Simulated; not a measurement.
# FeIr: one candidate of a structure search

Aim: relax a trial structure of FeIr and see where it ends.

Program: an electronic-structure code. Level of theory: DFT PBE, scalar-relativistic, plane waves, PAW. These are calculated values, not measurements.

## (1) The system as given

The structure is cubic, space group Fm-3m (No. 225). The conventional cell has a = 4.357 Å, b = 4.357 Å, c = 4.357 Å, α = 90.00°, β = 90.00°, γ = 90.00°. Fe (site symmetry m-3m) has 6 Ir at 2.18 Å as nearest neighbours. Ir (site symmetry m-3m) has 6 Fe at 2.18 Å as nearest neighbours.

Coordinates:

```
Fe Ir
1.0
     0.00000    2.17859    2.17859
     2.17859    0.00000    2.17859
     2.17859    2.17859    0.00000
Fe Ir
1 1
Cartesian
  0.0000 0.0000 0.0000
  2.1786 2.1786 2.1786
```

Recipe of the guess: species swapped into a database cell of WN (Fm-3m, No. 225), with Fe on the W sites and Ir on the N sites. The dimensions are guesses.

## (2) A first look at the guess

Input file input.yaml:

```yaml
crystal:
  lattice:
    - [0.0, 2.17858749, 2.17858749]
    - [2.17858749, 0.0, 2.17858749]
    - [2.17858749, 2.17858749, 0.0]
  atoms:
    - { symbol: Fe, position: [0.0, 0.0, 0.0], spin: 4.0 }
    - { symbol: Ir, position: [0.5, 0.5, 0.5] }
basis:
  ecutwfc: 420
kpoints:
  mp_grid: { grid: [6, 6, 6] }
hamiltonian:
  xc: pbe
scf:
  occupations: { method: gaussian, width: 0.1 }
  lower_state_search: "off"
output:
  forces: true
  stress: true
  eigenvalues: true
  populations: true
magnetization:
  spin_polarized: true
```

On the command line:

```sh
> dft run input.yaml --threads 1 --pin off --max-ram 2560MiB --backend cpu --events-out ev --progress --plain --runs-dir out
```

Output (excerpt; [...] marks lines left out):

```text
Warning: RAYON_NUM_THREADS=1 ignored (pool sized by the plan → 1); use --threads N
[...]
Pseudopotentials: kind: paw
Pseudopotential: Fe, paw, valence charge 16, recommended cutoff 420 eV (normal), Fe.paw
Pseudopotential: Ir, paw, valence charge 17, recommended cutoff 420 eV (normal), Ir.paw
Functional definition: PBE
[...]
Crystal: 2 atoms, lattice volume = 20.680 Å³
Basis set: ecut = 420 eV, 411 PW (Γ), exchange–correlation on 48×48×48 points (8 copies of the dense FFT grid, shifted against one another)
Bands: 23, of which v1, the nominal top of the filled ones, is band 17 counted from 1 (16 counted from 0)
Symmetry: 48 space group operations
Space group: Fm-3m (ITA 225), of the structure as read, at distance tolerance 2.7e-5 Å
Magnetic group: BNS 225.116 (UNI 1618), of the structure as read, at distance tolerance 2.7e-5 Å
k-points: 16 of 216
[...]
Starting moments: Σ|m| = 4 μB on 1 of 2 sites
[...]
SCF iter   1: F=—  HF=-16410.069363 eV  |F-HF|=—  |Δ(HF+E_count)|=         —  Δρ=1.34e-1 (↑1.05e-1 ↓1.34e-1)  dr2=4.15e-1  dr2_m=2.65e0  M=2.590 μB ∫|m|=2.598 μB  β_m=0.30  ethr=1.26e-3  ⟨swp⟩=1.0  Hψ=3836  notcnv=0
[...]
spin=Collinear: Kerker preconditioning applied to the charge; magnetization (m = ρ↑ − ρ↓) channel mixes plain (no charge-response kernel on spin).
[...]
spin-set hold released at iteration 2 (the charge has settled, or the pull on large starting moments outlasts its swing): the magnetisation degrees of freedom join the quasi-Newton model from the next iteration; the mixer history was flushed
[...]
SCF iter  14: F=-16410.899298 eV  HF=-16410.899298 eV  |F-HF|=3.64e-12  |Δ(HF+E_count)|=   1.52e-9  Δρ=3.07e-7 (↑2.13e-7 ↓3.07e-7)  dr2=1.48e-11  dr2_m=8.87e-12  M=1.255 μB ∫|m|=1.265 μB  ethr=1.00e-12  ⟨swp⟩=1.0  Hψ=1931  notcnv=0
[...]
SCF converged after 14 iterations
Magnetization: 1.2546 μB (17.1273 up, 15.8727 down)
Absolute magnetization: 1.2653 μB (∫|ρ↑−ρ↓|, with the PAW one-centre terms)
Spin contamination: 0.0085 ħ² per cell (⟨S²⟩ above its minimum at these occupations)
Per-site moments (μB) at R_I (Å): [(0.9027451617327448, 0.898667339625), (0.24822147000135583, 0.898667339625)]
Free energy (F): -16410.899298 eV
[...]
E sigma→0 (E₀):  -16410.893621 eV
Entropy (-TS):   -0.011354 eV (-5.677 meV/atom)
Fermi energy:    29.112199 eV
[...]
--- Forces (eV/Å), atoms counted from 1 ---
  atom   1  Fe    -0.00000000     0.00000000    -0.00000000
  atom   2  Ir     0.00000000    -0.00000000    -0.00000000
[...]
--- Stress (GPa, compression-positive) ---
      157.948103       0.000000       0.000000
       -0.000000     157.948103       0.000000
        0.000000       0.000000     157.948103
  P = ⅓ Tr σ = 157.9481 GPa (1579.481 kbar)
--- Band table (eV; the first three rows and the last of 32) ---
  k-point 0 ↑: bands = ["-63.9364", "-58.8445", "-25.1194", "-25.1194", "-25.1194", "-20.8196", "-20.8196", "-20.8196", "17.5371", "21.4529", "21.4529", "21.7747", "21.7747", "21.7747", "30.3623", "30.3623", "30.3623", "33.0203", "33.0203", "38.3617", "43.4975", "43.4975", "43.4975"]
[...]
--- Löwdin populations: 2 sites ---
  site symbol       q [e]    m [muB]
     0     Fe     15.9991     0.9099
     1     Ir     16.7340     0.3479
  spilling = 0.008088 (of n_electrons = 33.000000)
```

It took 1.7 s on 1 thread of AMD EPYC 7B13 (Zen 3), shared host; peak memory 0.35 GiB.

Site by site:

```csv
atom,moment in the atom's sphere (μB),Löwdin electrons
Fe1,0.90,16.00
Ir2,0.25,16.73
```

The Löwdin counts miss 0.27 of the 33 electrons, which the atomic orbitals do not span, so they are no charges.

The probe gives pressure 157.9 GPa, largest force 0.00 eV/Å, gap on this mesh none (metal). A cheap, loose relaxation comes first.

## (3) A loose first relaxation

input.yaml: that of step 2 with these lines changed.

```diff
@@ -24 +24,6 @@
   spin_polarized: true
+relax:
+  adjacent_minimum: "off"
+  f_tol: 0.04
+  max_steps: 70
+  cell: { stress_tol: 0.4 }
```

On the command line:

```sh
> dft run input.yaml --threads 1 --pin off --max-ram 2560MiB --backend cpu --events-out ev --progress --plain --runs-dir out
```

Output:

```text
Warning: RAYON_NUM_THREADS=1 ignored (pool sized by the plan → 1); use --threads N
Engine: dft, x86_64-unknown-linux-gnu
Pseudopotentials: kind: paw
Pseudopotential: Fe, paw, valence charge 16, recommended cutoff 420 eV (normal), Fe.paw
Pseudopotential: Ir, paw, valence charge 17, recommended cutoff 420 eV (normal), Ir.paw
Functional definition: PBE
  parameter kappa = 0.804
  parameter beta = 0.06672455060314922
  exchange = pbe_x(kappa = kappa, mu = beta*pi^2/3)
  correlation = pbe_c(beta = beta)
Crystal: 2 atoms, lattice volume = 20.680 Å³
Basis set: ecut = 420 eV, 411 PW (Γ), exchange–correlation on 48×48×48 points (8 copies of the dense FFT grid, shifted against one another)
Bands: 23, of which v1, the nominal top of the filled ones, is band 17 counted from 1 (16 counted from 0)
Symmetry: 48 space group operations
Space group: Fm-3m (ITA 225), of the structure as read, at distance tolerance 2.7e-5 Å
Magnetic group: BNS 225.116 (UNI 1618), of the structure as read, at distance tolerance 2.7e-5 Å
k-points: 16 of 216
Non-local potential: Fe, projectors of the file, l = 0: 3, l = 1: 2, l = 2: 3, l = 3: 1
Non-local potential: Ir, projectors of the file, l = 0: 3, l = 1: 2, l = 2: 2, l = 3: 1
PAW form: soft (Blöchl's): semilocal exchange-correlation on the pseudo side does not see the compensation charge
PAW one-centre angular grid: Fe, 590 points (default); XC on 64 Gauss nodes
PAW one-centre angular grid: Ir, 590 points (default); XC on 64 Gauss nodes
Initial density: superposition of atomic densities (chi_scale 0.1, normalization cell)
Starting moments: Σ|m| = 4 μB on 1 of 2 sites
Initial wavefunctions: pseudopotential atomic-orbital guess
Functional: x = pbe(κ = 0.804, μ = 0.2195149727645171), c = pbe(β = 0.06672455060314922)
iter 1 solved again at ethr=1.26e-3 eV; its pass at ethr=3.10e-3 eV (dr2=4.15e-1 eV) is discarded
SCF iter   1: F=—  HF=-16410.069363 eV  |F-HF|=—  |Δ(HF+E_count)|=         —  Δρ=1.34e-1 (↑1.05e-1 ↓1.34e-1)  dr2=4.15e-1  dr2_m=2.65e0  M=2.590 μB ∫|m|=2.598 μB  β_m=0.30  ethr=1.26e-3  ⟨swp⟩=1.0  Hψ=3836  notcnv=0
preconditioner: auto → Kerker (q_TF=auto, 2.949 Å⁻¹)  [metal: Δε(μ)=0.083 eV  Ē_g=12.088 eV  σ=0.100 eV  W_gap=0.40  n_scr=14 (ndim 8)  ℏωp=33.7 eV  f_vac=0.000  D(μ)=2.16/eV (n_scr^D=26)]
spin=Collinear: Kerker preconditioning applied to the charge; magnetization (m = ρ↑ − ρ↓) channel mixes plain (no charge-response kernel on spin).
SCF iter   2: F=—  HF=-16410.276643 eV  |F-HF|=—  |Δ(HF+E_count)|=   2.07e-1  Δρ=1.00e-1 (↑1.00e-1 ↓9.04e-2)  dr2=7.55e-2  dr2_m=1.69e0  M=2.458 μB ∫|m|=2.474 μB  β_m=0.30  ethr=1.26e-3  ⟨swp⟩=2.1  Hψ=1036  notcnv=0
Mixer restart at iter 2: flushing history
spin-set hold released at iteration 2 (the charge has settled, or the pull on large starting moments outlasts its swing): the magnetisation degrees of freedom join the quasi-Newton model from the next iteration; the mixer history was flushed
SCF iter   3: F=—  HF=-16410.442842 eV  |F-HF|=—  |Δ(HF+E_count)|=   1.66e-1  Δρ=7.94e-2 (↑7.89e-2 ↓7.94e-2)  dr2=5.91e-2  dr2_m=1.17e0  M=2.364 μB ∫|m|=2.379 μB  β_m=0.47  ethr=2.29e-4  ⟨swp⟩=1.8  Hψ=980  notcnv=0  defer=4
SCF iter   4: F=—  HF=-16410.843303 eV  |F-HF|=—  |Δ(HF+E_count)|=   4.00e-1  Δρ=6.40e-2 (↑6.40e-2 ↓1.81e-2)  dr2=4.35e-1  dr2_m=2.83e-1  M=1.790 μB ∫|m|=1.816 μB  β_m=0.48  ethr=1.79e-4  ⟨swp⟩=2.9  Hψ=1498  notcnv=0  defer=14
SCF iter   5: F=—  HF=-16410.860673 eV  |F-HF|=—  |Δ(HF+E_count)|=   1.74e-2  Δρ=1.94e-2 (↑1.38e-2 ↓1.94e-2)  dr2=6.22e-3  dr2_m=5.13e-2  M=1.489 μB ∫|m|=1.520 μB  β_m=0.74  ethr=1.79e-4  ⟨swp⟩=2.2  Hψ=1543  notcnv=0  defer=28
SCF iter   6: F=—  HF=-16410.893005 eV  |F-HF|=—  |Δ(HF+E_count)|=   3.23e-2  Δρ=7.61e-3 (↑5.33e-3 ↓7.61e-3)  dr2=1.88e-3  dr2_m=6.93e-3  M=1.272 μB ∫|m|=1.292 μB  β_m=0.87  ethr=1.89e-5  ⟨swp⟩=2.0  Hψ=1439  notcnv=0  defer=27
SCF iter   7: F=—  HF=-16410.899570 eV  |F-HF|=—  |Δ(HF+E_count)|=   6.57e-3  Δρ=5.16e-3 (↑1.10e-3 ↓5.16e-3)  dr2=5.23e-3  dr2_m=1.24e-3  M=1.233 μB ∫|m|=1.244 μB  β_m=0.93  ethr=5.69e-6  ⟨swp⟩=2.0  Hψ=1288  notcnv=0  defer=27
SCF iter   8: F=—  HF=-16410.899097 eV  |F-HF|=—  |Δ(HF+E_count)|=   4.73e-4  Δρ=1.77e-3 (↑1.72e-3 ↓1.77e-3)  dr2=1.22e-4  dr2_m=5.40e-4  M=1.267 μB ∫|m|=1.278 μB  β_m=0.96  ethr=5.69e-6  ⟨swp⟩=1.6  Hψ=881  notcnv=0  defer=27
SCF iter   9: F=—  HF=-16410.899289 eV  |F-HF|=—  |Δ(HF+E_count)|=   1.93e-4  Δρ=4.24e-4 (↑2.40e-4 ↓4.24e-4)  dr2=1.79e-5  dr2_m=1.71e-5  M=1.256 μB ∫|m|=1.267 μB  β_m=0.98  ethr=3.68e-7  ⟨swp⟩=2.1  Hψ=1053  notcnv=0  defer=27
SCF iter  10: F=—  HF=-16410.899297 eV  |F-HF|=—  |Δ(HF+E_count)|=   7.98e-6  Δρ=1.98e-4 (↑1.98e-4 ↓8.10e-5)  dr2=2.65e-6  dr2_m=3.34e-6  M=1.253 μB ∫|m|=1.264 μB  β_m=0.99  ethr=5.42e-8  ⟨swp⟩=2.1  Hψ=960  notcnv=0  defer=27
SCF iter  11: F=—  HF=-16410.899298 eV  |F-HF|=—  |Δ(HF+E_count)|=   9.13e-7  Δρ=2.87e-5 (↑2.87e-5 ↓2.62e-5)  dr2=1.42e-8  dr2_m=1.35e-7  M=1.254 μB ∫|m|=1.265 μB  β_m=1.00  ethr=3.03e-10  ⟨swp⟩=6.8  Hψ=3078  notcnv=0
iter 12 did not close the SCF: its close was put off for a magnetic moment that had not settled (scf_convergence_deferred on its scf_iter line)
SCF iter  12: F=-16410.899298 eV  HF=-16410.899298 eV  |F-HF|=5.83e-8  |Δ(HF+E_count)|=   4.18e-8  Δρ=1.77e-5 (↑5.18e-6 ↓1.77e-5)  dr2=6.27e-8  dr2_m=1.45e-8  M=1.254 μB ∫|m|=1.265 μB  β_m=1.00  ethr=4.32e-11  ⟨swp⟩=4.0  Hψ=2299  notcnv=0
iter 13 did not close the SCF: its close was put off for a magnetic moment that had not settled (scf_convergence_deferred on its scf_iter line)
SCF iter  13: F=-16410.899298 eV  HF=-16410.899298 eV  |F-HF|=7.64e-10  |Δ(HF+E_count)|=   4.71e-9  Δρ=5.33e-6 (↑5.33e-6 ↓4.43e-6)  dr2=1.48e-10  dr2_m=4.43e-9  M=1.255 μB ∫|m|=1.265 μB  β_m=0.99  ethr=4.32e-11  ⟨swp⟩=1.6  Hψ=2135  notcnv=0
SCF iter  14: F=-16410.899298 eV  HF=-16410.899298 eV  |F-HF|=3.64e-12  |Δ(HF+E_count)|=   1.52e-9  Δρ=3.07e-7 (↑2.13e-7 ↓3.07e-7)  dr2=1.48e-11  dr2_m=8.87e-12  M=1.255 μB ∫|m|=1.265 μB  ethr=1.00e-12  ⟨swp⟩=1.0  Hψ=1931  notcnv=0
SCF 1 converged in 14 iterations: F = -16410.899298 eV  dr2 = 1.48e-11
relax step   1: F+E_penalty+E_count = -16410.89929839 eV  Δ(F+E_penalty+E_count) = +0.000e0 eV  max|allowed force component| = 2.985e-29 eV/Å  Δτ_max = 0.0000 Å  P = +157.948 GPa  Ω = 20.680 Å³  (14 SCF iters, dr2 threshold 1.00e-7 eV, accepted)
[... from here on, the SCF cycles and remarks between the steps are left out ...]
relax step   2: F+E_penalty+E_count = -16413.02199098 eV  Δ(F+E_penalty+E_count) = -2.123e0 eV  max|allowed force component| = 1.604e-29 eV/Å  Δτ_max = 0.0000 Å  P = +66.789 GPa  Ω = 23.855 Å³  energy of the carried Pulay correction = -3.844e-3 eV  (11 SCF iters, dr2 threshold 2.00e-7 eV, accepted)
relax step   3: F+E_penalty+E_count = -16413.92541050 eV  Δ(F+E_penalty+E_count) = -9.034e-1 eV  max|allowed force component| = 2.649e-29 eV/Å  Δτ_max = 0.0000 Å  P = +29.274 GPa  Ω = 26.865 Å³  energy of the carried Pulay correction = -7.020e-3 eV  (22 SCF iters, dr2 threshold 2.00e-7 eV, accepted)
relax step   4: F+E_penalty+E_count = -16414.16555370 eV  Δ(F+E_penalty+E_count) = -2.401e-1 eV  max|allowed force component| = 2.110e-29 eV/Å  Δτ_max = 0.0000 Å  P = -1.264 GPa  Ω = 29.792 Å³  energy of the carried Pulay correction = -9.752e-3 eV  (8 SCF iters, dr2 threshold 2.00e-7 eV, accepted)
relax step   5: F+E_penalty+E_count = -16414.16621427 eV  Δ(F+E_penalty+E_count) = -6.606e-4 eV  max|allowed force component| = 3.090e-30 eV/Å  Δτ_max = 0.0000 Å  P = -0.034 GPa  Ω = 29.658 Å³  energy of the carried Pulay correction = -9.634e-3 eV  (5 SCF iters, dr2 threshold 2.00e-7 eV, accepted)
relax step   6: F+E_penalty+E_count = -16414.28195379 eV  Δ(F+E_penalty+E_count) = -1.157e-1 eV  max|allowed force component| = 1.367e-29 eV/Å  Δτ_max = 0.0000 Å  P = +7.049 GPa  Ω = 29.658 Å³  stress off target by 7.05e0 GPa  SCF on the basis re-selected at this cell (its energy is not comparable with the rows above)  (9 SCF iters)
relax step   7: F+E_penalty+E_count = -16414.30293526 eV  Δ(F+E_penalty+E_count) = -2.098e-2 eV  max|allowed force component| = 4.891e-29 eV/Å  Δτ_max = 0.0000 Å  P = +1.982 GPa  Ω = 30.428 Å³  energy of the carried Pulay correction = -4.530e-4 eV  (7 SCF iters, dr2 threshold 2.00e-7 eV, accepted)
relax step   8: F+E_penalty+E_count = -16414.30472155 eV  Δ(F+E_penalty+E_count) = -1.786e-3 eV  max|allowed force component| = 2.794e-29 eV/Å  Δτ_max = 0.0000 Å  P = +0.157 GPa  Ω = 30.732 Å³  energy of the carried Pulay correction = -6.796e-4 eV  (6 SCF iters, dr2 threshold 2.00e-7 eV, accepted)
relax step   9: F+E_penalty+E_count = -16414.30521734 eV  Δ(F+E_penalty+E_count) = -4.958e-4 eV  max|allowed force component| = 1.315e-29 eV/Å  Δτ_max = 0.0000 Å  P = +0.095 GPa  Ω = 30.732 Å³  stress off target by 9.50e-2 GPa  SCF on the basis re-selected at this cell (its energy is not comparable with the rows above)  (6 SCF iters)
basis re-selected at this cell: Δ(F+E_penalty+E_count) = -4.958e-4 eV, ΔP = -0.062 GPa vs the last step (what re-selecting the basis moved, of the pressure what is left beyond the Pulay correction that the steps carried, after the strain that the cell walked since its last selection, with what the two solves' SCF thresholds leave and, on support functions, any second-order correction that the steps lacked; it is no measure of the basis error at this ecutwfc). This SCF's stress stands 9.50e-2 GPa from its target on what of the cell is left free (relax.cell.stress_tol is 4.00e-1 GPa) and its largest allowed force component is 1.31e-29 eV/Å (relax.f_tol is 4.00e-2 eV/Å): within both
SCF converged after 6 iterations
Magnetization: 3.3610 μB (18.1805 up, 14.8195 down)
Absolute magnetization: 3.3941 μB (∫|ρ↑−ρ↓|, with the PAW one-centre terms)
Spin contamination: 0.0455 ħ² per cell (⟨S²⟩ above its minimum at these occupations)
Per-site moments (μB) at R_I (Å): [(2.7925436132060737, 1.0255151615034501), (0.45129803839288557, 1.0255151615034501)]
Free energy (F): -16414.305217 eV
Harris-Foulkes:  -16414.305217 eV  (|F-HF|=3.64e-10)
Internal energy: -16414.296438 eV  (E = F + TS)
E sigma→0 (E₀):  -16414.300827 eV
Entropy (-TS):   -0.008780 eV (-4.390 meV/atom)
Fermi energy:    17.788420 eV
--- Per-component energies (eV) ---
  E_band       = -428.327881
  E_kinetic    = 969.785084
  E_local      = -3745.477269  (includes V_loc(G=0)·N_el)
  E_nonlocal   = 296.731646
  E_hartree    = 1516.733901
  E_xc         = -383.251061
  E_vxc        = -448.316777  (∫ρ·V_xc dr)
  E_paw        = -10592.181400  (= ΣΔE_a)
  E_vpaw       = -534.519221  (= ΣTr[D̂ρ^β])
  E_aug_tail   = 0.000800  (compensation charges beyond the density's cutoff)
  E_ewald      = -4476.638139
  E_smearing   = -0.008780  (= −TS)
  E_closure    = 0.000000  (closes the sum)
  Σ components = -16414.305217   (vs F -16414.305217, Δ=0.00e0)
--- Forces (eV/Å), atoms counted from 1 ---
  atom   1  Fe    -0.00000000    -0.00000000    -0.00000000
  atom   2  Ir     0.00000000    -0.00000000     0.00000000
  max |Σ_I F_I| component: 2.42e-29 eV/Å
--- Stress (GPa, compression-positive) ---
        0.094992      -0.000000      -0.000000
       -0.000000       0.094992      -0.000000
       -0.000000      -0.000000       0.094992
  P = ⅓ Tr σ = 0.0950 GPa (0.950 kbar)
--- Band table (eV; the first three rows and the last of 32) ---
  k-point 0 ↑: bands = ["-73.8185", "-71.1148", "-37.1599", "-37.1599", "-37.1599", "-30.7461", "-30.7461", "-30.7461", "9.3177", "12.9394", "12.9394", "13.1583", "13.1583", "13.1583", "17.5454", "17.5454", "17.5454", "19.3353", "19.3353", "28.1886", "28.1886", "28.1886", "28.2820"]
  k-point 1 ↑: bands = ["-73.8177", "-71.1151", "-37.1607", "-37.1593", "-37.1593", "-30.7584", "-30.7499", "-30.7499", "9.9374", "13.1830", "13.2033", "13.2033", "13.4525", "13.4525", "17.2069", "17.3375", "17.3375", "18.6085", "18.6085", "25.6070", "28.9915", "28.9964", "28.9964"]
  k-point 2 ↑: bands = ["-73.8163", "-71.1158", "-37.1623", "-37.1581", "-37.1581", "-30.7829", "-30.7576", "-30.7576", "11.5425", "13.3499", "13.9526", "13.9526", "14.2138", "14.2138", "16.5378", "16.5378", "16.6073", "17.3606", "17.3606", "21.1874", "29.6477", "29.9204", "29.9204"]
  k-point 15 ↓: bands = ["-73.5447", "-67.8933", "-34.0365", "-34.0299", "-34.0150", "-30.4323", "-30.4262", "-30.4194", "13.5695", "13.6724", "14.9358", "15.1735", "15.1827", "17.5525", "18.1255", "18.6119", "18.8464", "19.6201", "19.6699", "21.7304", "22.4694", "24.3270", "32.6530"]
--- Relaxed structure (7 steps of the walk, 7 accepted, 2 SCFs on fresh bases) ---
  F+E_penalty+E_count = -16414.30521734 eV   max|allowed force component| = 1.315e-29 eV/Å   (the final SCF, on the basis selected at the relaxed cell)
  cell:  # Å, volume = 30.7315 Å³
    - [1.2512524851577336e-33, 2.486097361220485, 2.486097361220485]
    - [2.486097361220485, 1.0499224266064721e-34, 2.486097361220485]
    - [2.486097361220485, 2.486097361220485, 2.6014262683572403e-34]
  atoms:
    - { symbol: Fe, position: [2.578411790628952e-35, -2.946756332147367e-35, -2.946756332148215e-35] }
    - { symbol: Ir, position: [0.5, 0.5, 0.5] }
--- Löwdin populations: 2 sites ---
  site symbol       q [e]    m [muB]
     0     Fe     15.5943     2.8188
     1     Ir     17.0885     0.5544
  spilling = 0.009612 (of n_electrons = 33.000000)
```

It took 11 s on 1 thread of AMD EPYC 7B13 (Zen 3), shared host; peak memory 0.34 GiB.

Step by step:

| step | energy from step 1 (eV/cell) | largest force component (eV/Å) | pressure (GPa) | volume (Å³) |
| --- | --- | --- | --- | --- |
| 1 | 0.0000 | 0.0000 | 157.95 | 20.68 |
| 2 | -2.1227 | 0.0000 | 66.79 | 23.85 |
| 3 | -3.0261 | 0.0000 | 29.27 | 26.87 |
| 4 | -3.2663 | 0.0000 | -1.26 | 29.79 |
| 5 | -3.2669 | 0.0000 | -0.03 | 29.66 |
| 6 | -3.3827 | 0.0000 | 7.05 | 29.66 |
| 7 | -3.4036 | 0.0000 | 1.98 | 30.43 |
| 8 | -3.4054 | 0.0000 | 0.16 | 30.73 |
| 9 | -3.4059 | 0.0000 | 0.09 | 30.73 |

Step 1 is the start. Steps 6, 9 each repeat the geometry before them on a plane-wave basis chosen anew, so the energy can jump there without any move.

Lengths and angles in the start's conventional setting:

|  | before | after | change |
| --- | --- | --- | --- |
| a (Å) | 4.357 | 4.972 | +14.1 % |
| b (Å) | 4.357 | 4.972 | +14.1 % |
| c (Å) | 4.357 | 4.972 | +14.1 % |
| volume (Å³/atom) | 10.34 | 15.37 | +48.6 % |
| shortest distance (Å) | 2.179 | 2.486 | +14.1 % |
| space group (0.01 Å) | Fm-3m | Fm-3m | same |

Forces and stress were held to the start's 48 operations: a distortion of lower symmetry was not tested.

By site:

```
atom  moment in the atom's sphere (μB)  Löwdin electrons
 Fe1                              2.79             15.59
 Ir2                              0.45             17.09
```

The Löwdin counts miss 0.32 of the 33 electrons, which the atomic orbitals do not span, so they are no charges.

[end of part 1 of 2]
